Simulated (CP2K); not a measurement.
# GFN2-xTB run of SnH4O2 (SMILES [OH][SnH2][OH])

What is the vertical ionisation energy of SnH4O2 at GFN2-xTB? 

The results are computed with CP2K 2026.2.

4 further runs of the same task are left out: 2 that didn't finish, 2 set aside as unsound or not needed.

## 1. The system as given

SnH4O2: 7 atoms, total charge 0, spin state singlet. As SMILES, `[OH][SnH2][OH]`. Geometry: a GFN2-xTB relaxation, a rough one for these elements and not checked as a minimum. This is one conformer, not always the lowest.

Bond lengths: O1–Sn2 1.948 Å, Sn2–O3 1.913 Å, O1–H4 0.954 Å, Sn2–H5 1.667 Å, Sn2–H6 1.668 Å, O3–H7 0.957 Å. Angles: O1–Sn2–O3 99.3°, O1–Sn2–H5 111.2°, O1–Sn2–H6 111.3°, O3–Sn2–H5 110.0°, O3–Sn2–H6 109.9°, Sn2–O1–H4 118.2°, Sn2–O3–H7 112.7°, H5–Sn2–H6 114.2°.

## 2. The energy at GFN2-xTB

molecule.pdb

```
HETATM    1 O    MOL A   1      -1.103  -0.769  -0.668  1.00  0.00           O
HETATM    2 Sn   MOL A   1       0.074   0.524   0.190  1.00  0.00          SN
HETATM    3 O    MOL A   1       1.610  -0.585   0.454  1.00  0.00           O
HETATM    4 H    MOL A   1      -1.979  -0.485  -0.918  1.00  0.00           H
HETATM    5 H    MOL A   1       0.446   1.779  -0.843  1.00  0.00           H
HETATM    6 H    MOL A   1      -0.534   1.010   1.665  1.00  0.00           H
HETATM    7 H    MOL A   1       1.486  -1.474   0.121  1.00  0.00           H
END
```

run.inp

```
&force_eval
   method Quickstep
   &dft
      &qs
         method XTB
         eps_default 1.0E-10
         &xtb
            gfn_type TBLITE
            &tblite
               method GFN2
            &end tblite
            check_atomic_charges F
         &end xtb
      &end qs
      # no periodic images
      &poisson
         periodic NONE
         poisson_solver ANALYTIC
      &end poisson
      &scf
         scf_guess ATOMIC
         eps_scf 1.0E-07
         max_scf 150
         added_mos 2
         &diagonalization
            algorithm STANDARD
         &end diagonalization
         &mixing
            method DIRECT_P_MIXING
            alpha 0.4
         &end mixing
      &end scf
      # extra output
      &print
         &moments
            periodic F
            reference COM
            max_moment 1
         &end moments
         &mo ON
            energies T
            occupation_numbers T
            ndigits 6
            &each
               qs_scf 0
            &end each
            add_last NUMERIC
         &end mo
         &hirshfeld OFF
         &end hirshfeld
      &end print
   &end dft
   &subsys
      &cell
         abc 15.6 15.3 14.6
         periodic NONE
      &end cell
      &topology
         coord_file_name molecule.pdb
         coord_file_format PDB
         conn_file_format OFF
         &center_coordinates
         &end center_coordinates
      &end topology
   &end subsys
&end force_eval

&global
   project_name run
   run_type ENERGY
   print_level MEDIUM
&end global
```

Launch:

```sh
$ OMP_NUM_THREADS=1 cp2k.psmp -i run.inp -o run.out
```

Log:

```text
CP2K| version string:                                       CP2K version 2026.2
[...]
 GLOBAL| Method name                                                        CP2K
[...]
 GLOBAL| Run type                                                         ENERGY
[...]
                             - Atoms:                                          7
[...]
                             - Spherical basis functions:                     21
[...]
 Number of electrons:                                                         20
[...]
  *** SCF run converged in    29 steps ***
[...]
  Fermi energy:                                                -0.25597615492384
[...]
 TB_DIPOLE| Moment [Debye]         -1.42943423       1.35448790      -0.15634414
 TB_DIPOLE| Derivative [a.u.]       0.00000000       0.00000000       0.00000000
[...]
 ENERGY| Total FORCE_EVAL ( QS ) energy [hartree]            -12.252311845583957
[...]
```

Wall time 1.1 s (1 thread of Intel Xeon Platinum 8488C (Sapphire Rapids), shared host); peak memory 0.19 GiB.

## 3. The doublet cation

molecule.pdb is that of step 2.

calc.inp

```
&FORCE_EVAL
    METHOD QUICKSTEP
    &DFT
        CHARGE 1
        MULTIPLICITY 2
        UKS T
        # Quickstep
        &QS
            METHOD XTB
            EPS_DEFAULT 1.0E-10
            &XTB
                GFN_TYPE TBLITE
                &TBLITE
                    METHOD GFN2
                &END
                CHECK_ATOMIC_CHARGES F
            &END
        &END
        &POISSON
            PERIODIC NONE
            POISSON_SOLVER ANALYTIC
        &END
        # SCF settings
        &SCF
            SCF_GUESS ATOMIC
            EPS_SCF 1.0E-07
            MAX_SCF 150
            ADDED_MOS 4
            &DIAGONALIZATION
                ALGORITHM STANDARD
            &END
            &MIXING
                METHOD DIRECT_P_MIXING
                ALPHA 0.4
            &END
            &SMEAR ON
                METHOD FERMI_DIRAC
                ELECTRONIC_TEMPERATURE [K] 300
            &END
        &END
        &PRINT
            &MOMENTS
                PERIODIC F
                REFERENCE COM
                MAX_MOMENT 1
            &END
            &MO ON
                ENERGIES T
                OCCUPATION_NUMBERS T
                NDIGITS 6
                &EACH
                    QS_SCF 0
                &END
                ADD_LAST NUMERIC
            &END
            &HIRSHFELD OFF
            &END
        &END
    &END
    &SUBSYS
        # box in angstrom
        &CELL
            ABC 15.6 15.3 14.6
            PERIODIC NONE
        &END
        &TOPOLOGY
            COORD_FILE_NAME molecule.pdb
            COORD_FILE_FORMAT PDB
            CONN_FILE_FORMAT OFF
            &CENTER_COORDINATES
            &END
        &END
    &END
&END

&GLOBAL
    PROJECT_NAME calc
    RUN_TYPE ENERGY
    PRINT_LEVEL MEDIUM
&END
```

Launch:

```sh
$ OMP_NUM_THREADS=1 cp2k.psmp calc.inp > calc.out
```

Log:

```text
CP2K| version string:                                       CP2K version 2026.2
[...]
 GLOBAL| Method name                                                        CP2K
[...]
 GLOBAL| Run type                                                         ENERGY
[...]
                             - Atoms:                                          7
[...]
                             - Spherical basis functions:                     21
[...]
 Number of electrons:                                                         10
[...]
  *** SCF run converged in    50 steps ***
[...]
  Fermi energy:                                                -0.67139380218008
[...]
 TB_DIPOLE| Moment [Debye]         -1.80723098       1.86688599      -0.14977156
 TB_DIPOLE| Derivative [a.u.]       0.00000000       0.00000000       0.00000000
[...]
 ENERGY| Total FORCE_EVAL ( QS ) energy [hartree]            -11.703896156307177
[...]
```

It took 1.4 s on 1 thread of Intel Xeon Platinum 8488C (Sapphire Rapids), shared host; peak memory 0.19 GiB.

## 4. Outcome

Level: GFN2-xTB.

| quantity | value |
| --- | --- |
| singlet SnH4O2: total energy | -12.25231 Eh |
| singlet SnH4O2: dipole moment (from atomic charges alone) | 1.98 D |
| singlet SnH4O2: HOMO energy | -11.88 eV |
| singlet SnH4O2: LUMO energy | -6.07 eV |
| singlet SnH4O2: HOMO–LUMO gap | 5.81 eV |
| doublet cation: total energy | -11.70390 Eh |
| doublet cation: HOMO energy (highest over α and β) | -18.53 eV |
| doublet cation: LUMO energy (lowest over α and β) | -18.01 eV |
| vertical ionisation energy (to the doublet cation) | 14.923 eV |

What this shows: The vertical ionisation energy comes to 14.92 eV (344 kcal/mol). No empirical shift is applied, and without it xTB methods put this difference several eV too high. The dipole (singlet SnH4O2) comes from point charges on the atoms alone, without atomic dipoles, so it is partial.
